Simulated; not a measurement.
**Monolayer of MgCl2, 3 atoms, biaxial strain -4.0 %**

What do PBEsol, HSE06 and r²SCAN give for the perfect crystal in this cell, and at what cost?

Program: an electronic-structure code, PAW, plane waves. These are calculated values, not measurements.

## Step 1: The system as built

3 atoms (1 Mg, 2 Cl); a = 3.472 Å, b = 3.472 Å, c = 18.000 Å, α = 90.00°, β = 90.00°, γ = 120.00°.

Plan of the steps: (2) PBEsol relaxation at a 9×9×1 mesh, on 7 threads of Arm Neoverse-V2; (3) HSE06 single point at a 6×6×1 mesh, on 7 threads of Arm Neoverse-V2; (4) r²SCAN single point at a 6×6×1 mesh, on 7 threads of Arm Neoverse-V2.

As a file:

```
Mg Cl
1.0
     3.47244    0.00000    0.00000
    -1.73622    3.00722    0.00000
     0.00000    0.00000   18.00000
Mg Cl
1 2
Direct
  0.00000 0.00000 0.50000
  0.33333 0.66667 0.57620
  0.66667 0.33333 0.42380
```

## Step 2: Relaxation of the positions (PBEsol)

Contents of in.yaml:

```yaml
crystal:
  lattice:
    - [3.472443, 0.000000, 0.000000]
    - [-1.736221, 3.007224, 0.000000]
    - [0.000000, 0.000000, 18.000000]
  atoms:
    - { symbol: Mg, position: [0.000000, 0.000000, 0.500000] }
    - { symbol: Cl, position: [0.333333, 0.666667, 0.576195] }
    - { symbol: Cl, position: [0.666667, 0.333333, 0.423805] }
kpoints:
  mp_grid: { grid: [9, 9, 1] }
hamiltonian:
  xc: pbesol
scf:
  occupations: { method: fermi_dirac, width: 0.01 }
relax:
  f_tol: 0.03
  max_steps: 80
  escape_saddle: false
  adjacent_minimum: "off"
output:
  forces: true
  eigenvalues: true
  populations: true
```

Launch:

```
$ dft run in.yaml --threads 7 --pin off --max-ram 13300MiB --runs-dir r --events-out ev --progress --plain
```

Only the run's report was kept, not its log:

```tsv
item	value
plane waves	3655
k points	12
bands	16
electrons	24
SCF iterations of the last step	5
free energy (eV)	-4039.2200
E at zero smearing (eV)	-4039.2200
Fermi energy (eV)	-1.356
largest force (eV/Å)	0.000 on atom 1
```

Run time: 1.4 s. Hardware: 7 threads of Arm Neoverse-V2, shared host; peak memory 0.62 GiB.

The walk:

```tsv
accepted step	energy change (eV)	largest force component (eV/Å)	SCF cycles
1	0.000	0.435	6
2	-0.023	0.064	4
3	-0.023	0.000	5
```

Largest shifts, less the median shift:

```tsv
atom	shift (Å)	dx	dy	dz
Cl2	0.055	0.000	0.000	0.055
Cl3	0.055	0.000	0.000	-0.055
Mg1	0.000	0.000	0.000	0.000
```

Spacing of the frontier levels at a 9×9×1 mesh: 6.15 eV (-4.436 to 1.717 eV).

The top filled level lies 7.98 eV and the lowest empty level 1.83 eV below the vacuum level.

## Step 3: HSE06 on the final geometry

Contents of in.yaml:

```yaml
crystal:
  lattice:
    - [3.472443, 0.000000, 0.000000]
    - [-1.736221, 3.007224, 0.000000]
    - [0.000000, 0.000000, 18.000000]
  atoms:
    - { symbol: Mg, position: [0.000000, 0.000000, 0.500000] }
    - { symbol: Cl, position: [0.333333, 0.666667, 0.579223] }
    - { symbol: Cl, position: [0.666667, 0.333333, 0.420777] }
kpoints:
  mp_grid: { grid: [6, 6, 1] }
hamiltonian:
  xc: hse06
scf:
  occupations: { method: fermi_dirac, width: 0.01 }
output:
  forces: true
  eigenvalues: true
  populations: true
  eigenstates: { kpoints: [[0, 0, 0]], e_range: [-4.0, 4.0], localisation: true }
```

Launch:

```
$ dft run in.yaml --threads 7 --pin off --max-ram 13300MiB --runs-dir r --events-out ev --progress --plain
```

From the report of the run (the log itself wasn't saved):

```tsv
item	value
plane waves	3655
k points	7
bands	16
electrons	24
SCF iterations	12
outer exchange loops	2
free energy (eV)	-4090.1500
E at zero smearing (eV)	-4090.1500
Fermi energy (eV)	-1.591
largest force (eV/Å)	0.021 on atom 2
```

Wall time 9.5 s (7 threads of Arm Neoverse-V2, shared host); peak memory 1.9 GiB.

Spacing of the frontier levels at a 6×6×1 mesh: 7.59 eV (-5.392 to 2.203 eV).

Forces by HSE06 reach 0.02 eV/Å at most on these atoms (on Cl2).

Planar mean of the electrostatic potential energy along c, from the vacuum level:

```json
{"z (Å)": "0.00", "v (eV)": "0.00"}
{"z (Å)": "0.29", "v (eV)": "0.00"}
{"z (Å)": "0.58", "v (eV)": "0.00"}
{"z (Å)": "0.86", "v (eV)": "0.00"}
{"z (Å)": "1.15", "v (eV)": "0.00"}
{"z (Å)": "1.58", "v (eV)": "0.00"}
{"z (Å)": "1.87", "v (eV)": "0.00"}
{"z (Å)": "2.16", "v (eV)": "0.00"}
{"z (Å)": "2.45", "v (eV)": "0.00"}
{"z (Å)": "2.74", "v (eV)": "0.00"}
{"z (Å)": "3.02", "v (eV)": "0.00"}
{"z (Å)": "3.31", "v (eV)": "0.00"}
{"z (Å)": "3.60", "v (eV)": "0.00"}
{"z (Å)": "3.89", "v (eV)": "0.00"}
{"z (Å)": "4.18", "v (eV)": "0.00"}
{"z (Å)": "4.61", "v (eV)": "0.00"}
{"z (Å)": "4.90", "v (eV)": "0.00"}
{"z (Å)": "5.18", "v (eV)": "-0.01"}
{"z (Å)": "5.47", "v (eV)": "-0.03"}
{"z (Å)": "5.76", "v (eV)": "-0.08"}
{"z (Å)": "6.05", "v (eV)": "-0.22"}
{"z (Å)": "6.34", "v (eV)": "-0.61"}
{"z (Å)": "6.62", "v (eV)": "-1.69"}
{"z (Å)": "6.91", "v (eV)": "-4.80"}
{"z (Å)": "7.20", "v (eV)": "-9.34"}
{"z (Å)": "7.63", "v (eV)": "-12.66"}
{"z (Å)": "7.92", "v (eV)": "-11.72"}
{"z (Å)": "8.21", "v (eV)": "-9.56"}
{"z (Å)": "8.50", "v (eV)": "-10.11"}
{"z (Å)": "8.78", "v (eV)": "-13.80"}
{"z (Å)": "9.07", "v (eV)": "-14.95"}
{"z (Å)": "9.36", "v (eV)": "-11.94"}
{"z (Å)": "9.65", "v (eV)": "-9.19"}
{"z (Å)": "9.94", "v (eV)": "-10.64"}
{"z (Å)": "10.22", "v (eV)": "-12.45"}
{"z (Å)": "10.66", "v (eV)": "-11.09"}
{"z (Å)": "10.94", "v (eV)": "-7.14"}
{"z (Å)": "11.23", "v (eV)": "-2.87"}
{"z (Å)": "11.52", "v (eV)": "-1.02"}
{"z (Å)": "11.81", "v (eV)": "-0.37"}
{"z (Å)": "12.10", "v (eV)": "-0.13"}
{"z (Å)": "12.38", "v (eV)": "-0.05"}
{"z (Å)": "12.67", "v (eV)": "-0.02"}
{"z (Å)": "12.96", "v (eV)": "-0.01"}
{"z (Å)": "13.25", "v (eV)": "0.00"}
{"z (Å)": "13.68", "v (eV)": "0.00"}
{"z (Å)": "13.97", "v (eV)": "0.00"}
{"z (Å)": "14.26", "v (eV)": "0.00"}
{"z (Å)": "14.54", "v (eV)": "0.00"}
{"z (Å)": "14.83", "v (eV)": "0.00"}
{"z (Å)": "15.12", "v (eV)": "0.00"}
{"z (Å)": "15.41", "v (eV)": "0.00"}
{"z (Å)": "15.70", "v (eV)": "0.00"}
{"z (Å)": "15.98", "v (eV)": "0.00"}
{"z (Å)": "16.27", "v (eV)": "0.00"}
{"z (Å)": "16.70", "v (eV)": "0.00"}
{"z (Å)": "16.99", "v (eV)": "0.00"}
{"z (Å)": "17.28", "v (eV)": "0.00"}
{"z (Å)": "17.57", "v (eV)": "0.00"}
{"z (Å)": "17.86", "v (eV)": "0.00"}
```

The top filled level lies 8.95 eV and the lowest empty level 1.36 eV below the vacuum level.

## Step 4: r²SCAN on the same atoms

Edit in.yaml of step 3 so:

```diff
@@ -12,3 +12,3 @@
 hamiltonian:
-  xc: hse06
+  xc: r2scan
 scf:
```

Launch:

```
$ dft run in.yaml --threads 7 --pin off --max-ram 13300MiB --runs-dir r --events-out ev --progress --plain
```

The log of this run was not kept. Its report gave:

```tsv
item	value
plane waves	4781
k points	7
bands	16
electrons	24
SCF iterations	6
free energy (eV)	-4099.8142
E at zero smearing (eV)	-4099.8142
Fermi energy (eV)	-1.218
largest force (eV/Å)	0.003 on atom 2
```

It took 1.1 s on 7 threads of Arm Neoverse-V2, shared host; peak memory 0.91 GiB.

Top filled level -4.825 eV, lowest empty level 2.381 eV: 7.21 eV apart at a 6×6×1 mesh.

The forces are under 0.005 eV/Å at this level too; no stress was asked, so this says nothing of the cell.

The top filled level lies 8.39 eV and the lowest empty level 1.19 eV below the vacuum level.

## Step 5: Results

| level | time | k points | top filled to lowest empty (eV) | top filled below vacuum (eV) | energy (eV/atom) |
| --- | --- | --- | --- | --- | --- |
| PBEsol, relaxation | 1.4 s (7 CPU threads) | 9×9×1 | 6.15 | 7.98 | -1346.4067 |
| HSE06 | 9.5 s (7 CPU threads) | 6×6×1 | 7.59 | 8.95 | -1363.3833 |
| r²SCAN | 1.1 s (7 CPU threads) | 6×6×1 | 7.21 | 8.39 | -1366.6047 |

```
     quantity                             value
   relaxation  3 recorded steps, 0.02 eV gained
largest shift     0.05 Å (Cl2 and others alike)
```

Relaxation gains 0.02 eV, with shifts up to 0.05 Å (Cl2 and others alike). At the same k points, r²SCAN gives a spacing 0.39 eV smaller than the 7.59 eV of HSE06. Rows on different k points differ by sampling as well as by level.
